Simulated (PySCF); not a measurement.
# SiCl3 (SMILES Cl[Si](Cl)Cl) at 6 levels

Wanted: a comparison of 6 runs (U-wB97X-V/STO-6G, UB2PLYP/STO-6G, UM06-2X/STO-6G, UCCSDT/STO-6G, UCISD/STO-6G, FCI/STO-6G) of SiCl3. The job is set up through a Python script.

The results are computed with PySCF 2.14.0.

2 further runs of the same task are left out: 2 set aside as unsound or not needed.

### 1 The structure to begin with

SiCl3: 4 atoms, total charge 0, spin state doublet. As SMILES, `Cl[Si](Cl)Cl`. The shape is that of a PBE0-D4/def2-TZVP optimisation.

Bond lengths: Cl1–Si2 2.043 Å, Si2–Cl3 2.043 Å, Si2–Cl4 2.043 Å. Angles: Cl1–Si2–Cl3 109.4°, Cl1–Si2–Cl4 109.4°, Cl3–Si2–Cl4 109.5°.

### 2 A single-point energy at U-wB97X-V/STO-6G (run 1)

Contents of job.py:

```python
# Cl[Si](Cl)Cl
from pyscf import gto, dft

mol = gto.Mole()
mol.atom = 'Cl -1.524800 -0.591600 1.030100; Si 0.116100 0.389400 0.310600; Cl 1.694700 -0.903800 0.219000; Cl -0.286000 1.105900 -1.559700'
mol.spin = 1
mol.verbose = 3
mol.basis = 'sto-6g'
mol.max_memory = 1860
mol.build()

mf = dft.UKS(mol, xc='wb97x-v')
mf.nlcgrids.level = 1
mf.conv_tol = 1e-10
mf.grids.level = 5
mf.kernel()
if not mf.converged:
    mf = mf.newton().run(mf.mo_coeff, mf.mo_occ)

e_tot = mf.e_tot
print(f'total energy: {e_tot:.8f} hartree')
```

Command:

```console
$ OMP_NUM_THREADS=1 python job.py
```

What it wrote:

```text
WARN: HOMO -0.193375986588518 >= LUMO -0.193375986588516

converged SCF energy = -1664.19126171079  <S^2> = 0.75185459  2S+1 = 2.0018537
total energy: -1664.19126171 hartree
```

It took 48 s on 1 thread of Arm Neoverse V1, shared host; peak memory 0.28 GiB.

### 3 A single-point energy at UB2PLYP/STO-6G (run 2)

Contents of job.py:

```python
from pyscf import gto, dft, mp

mol = gto.M(
    atom='''
Cl    -2.881454    -1.117962     1.946607
Si     0.219397     0.735859     0.586949
Cl     3.202519    -1.707934     0.413850
Cl    -0.540462     2.089848    -2.947406
''',
    spin=1,
    basis='sto-6g',
    verbose=3,
    max_memory=1860,
    unit='bohr',
)

ks = dft.UKS(mol)
ks.xc = '0.53*HF + 0.47*B88, 0.73*LYP'
ks.grids.level = 5
ks.conv_tol = 1e-10
ks.kernel()
if not ks.converged:
    ks = ks.newton().run(ks.mo_coeff, ks.mo_occ)

pt = mp.MP2(ks, frozen=20).run()
energy = ks.e_tot + 0.27 * pt.e_corr
print('PT2 part  %.8f' % (0.27 * pt.e_corr))
print(f'total energy: {energy:.8f} hartree')
```

Command:

```console
$ OMP_NUM_THREADS=1 python job.py
```

What it wrote:

```text
converged SCF energy = -1663.7173398814  <S^2> = 0.75230171  2S+1 = 2.0023004
E(UMP2) = -1663.77268780458  E_corr = -0.0553479231768417
E(SCS-UMP2) = -1663.77431220485  E_corr = -0.0569723234511277
PT2 part  -0.01494394
total energy: -1663.73228382 hartree
```

It took 11 s on 1 thread of Arm Neoverse V1, shared host; peak memory 0.28 GiB.

Runs 3 to 5 aren't shown in full; the table further down has their settings and results.

### 4 A single-point energy at FCI/STO-6G (run 6)

Contents of input.py:

```python
from pyscf import gto, scf, mcscf

mol = gto.M(
    atom=[
    ('Cl', (-1.524800, -0.591600, 1.030100)),
    ('Si', (0.116100, 0.389400, 0.310600)),
    ('Cl', (1.694700, -0.903800, 0.219000)),
    ('Cl', (-0.286000, 1.105900, -1.559700)),
],
    spin=1,
    verbose=4,
    basis='sto-6g',
    charge=0,
    max_memory=1860,
)

hf = scf.ROHF(mol)
hf.conv_tol = 1e-10
hf.kernel()
if not hf.converged:
    hf = hf.newton().run(hf.mo_coeff, hf.mo_occ)

cas = mcscf.CASCI(hf, hf.mo_coeff.shape[-1] - 20, (mol.nelec[0] - 20, mol.nelec[1] - 20))  # full CI above the frozen core
cas.fix_spin_(ss=0.75)
cas.kernel()
e_tot = cas.e_tot
print(f'total energy: {e_tot:.8f} hartree')
```

Command:

```console
$ OMP_NUM_THREADS=1 python input.py
```

What it wrote:

```text
PySCF version 2.14.0

[... 56 lines left out ...]
converged SCF energy = -1661.96778012095
[... 1 line left out ...]
******** <class 'pyscf.mcscf.casci.CASCI'> ********
CAS (13e+12e, 16o), ncore = 20, nvir = 0
natorb = False
canonicalization = True
sorting_mo_energy = False
******** <class 'pyscf.fci.addons.SpinPenaltyFCISolver'> ********
max. cycles = 200
conv_tol = 1e-08
davidson only = True
linear dependence = 1e-12
level shift = 0.001
max iter space = 12
nroots = 1
pspace_size = 400
spin = None
Density matrix diagonal elements [1.99729327 1.99821448 1.99821467 1.98499085 1.98432063 1.98431846
 1.99115857 1.99555182 1.99555326 1.99325199 1.99325333 1.99811193
 1.00845303 0.0318221  0.02274728 0.02274434]
CASCI converged
CASCI E = -1662.01874635484  E(CI) = -92.5039764105964  S^2 = 0.7500000
total energy: -1662.01874635 hartree
```

Run time: 52 s. Hardware: 1 thread of Arm Neoverse V1, shared host; peak memory 0.33 GiB.

### 5 Overview of the runs

| run | level | nlc grid | frozen core orbitals | energy (Eh) | dipole moment (D) of the reference | HOMO energy (eV) | LUMO energy (eV) | wall time |
| --- | --- | --- | --- | --- | --- | --- | --- | --- |
| 1 | U-wB97X-V/STO-6G | 1 | – | -1664.191262 | 2.07 | -7.87 | -0.04 | 48 s |
| 2 | UB2PLYP/STO-6G | – | 20 | -1663.732284 | 2.18 | -6.73 | -0.65 | 11 s |
| 3 | UM06-2X/STO-6G | – | – | -1664.264433 | 2.13 | -6.70 | -1.18 | 16 s |
| 4 | UCCSDT/STO-6G | – | 20 | -1662.018787 | 2.58 | -8.85 | 2.20 | 4.5 s |
| 5 | UCISD/STO-6G | – | 20 | -1662.015875 | 2.58 | -8.85 | 2.20 | 2 s |
| 6 | FCI/STO-6G | – | 20 | -1662.018746 | 2.60 | – | – | 52 s |

### 6 Results

| quantity | value |
| --- | --- |
| run 6: total energy | -1662.01875 Eh |
| run 6: dipole moment (Hartree–Fock density) | 2.60 D |
| run 6: correlation energy (20 core orbitals frozen) | -51.0 mEh |

In words: Against full CI in this basis: UCCSDT -0.0 mEh; UCISD +2.9 mEh. Over runs 1, 2, 3 the dipole moment (its size) runs from 2.07 D (U-wB97X-V/STO-6G) to 2.18 D (UB2PLYP/STO-6G). A double hybrid's value is that of its SCF part. Totals of different functionals can't be ranked against each other. In runs 1, 2, 3, 4, 5, 6 the basis is minimal, so the values are rough. All runs together took 2.2 min, the longest 52 s.
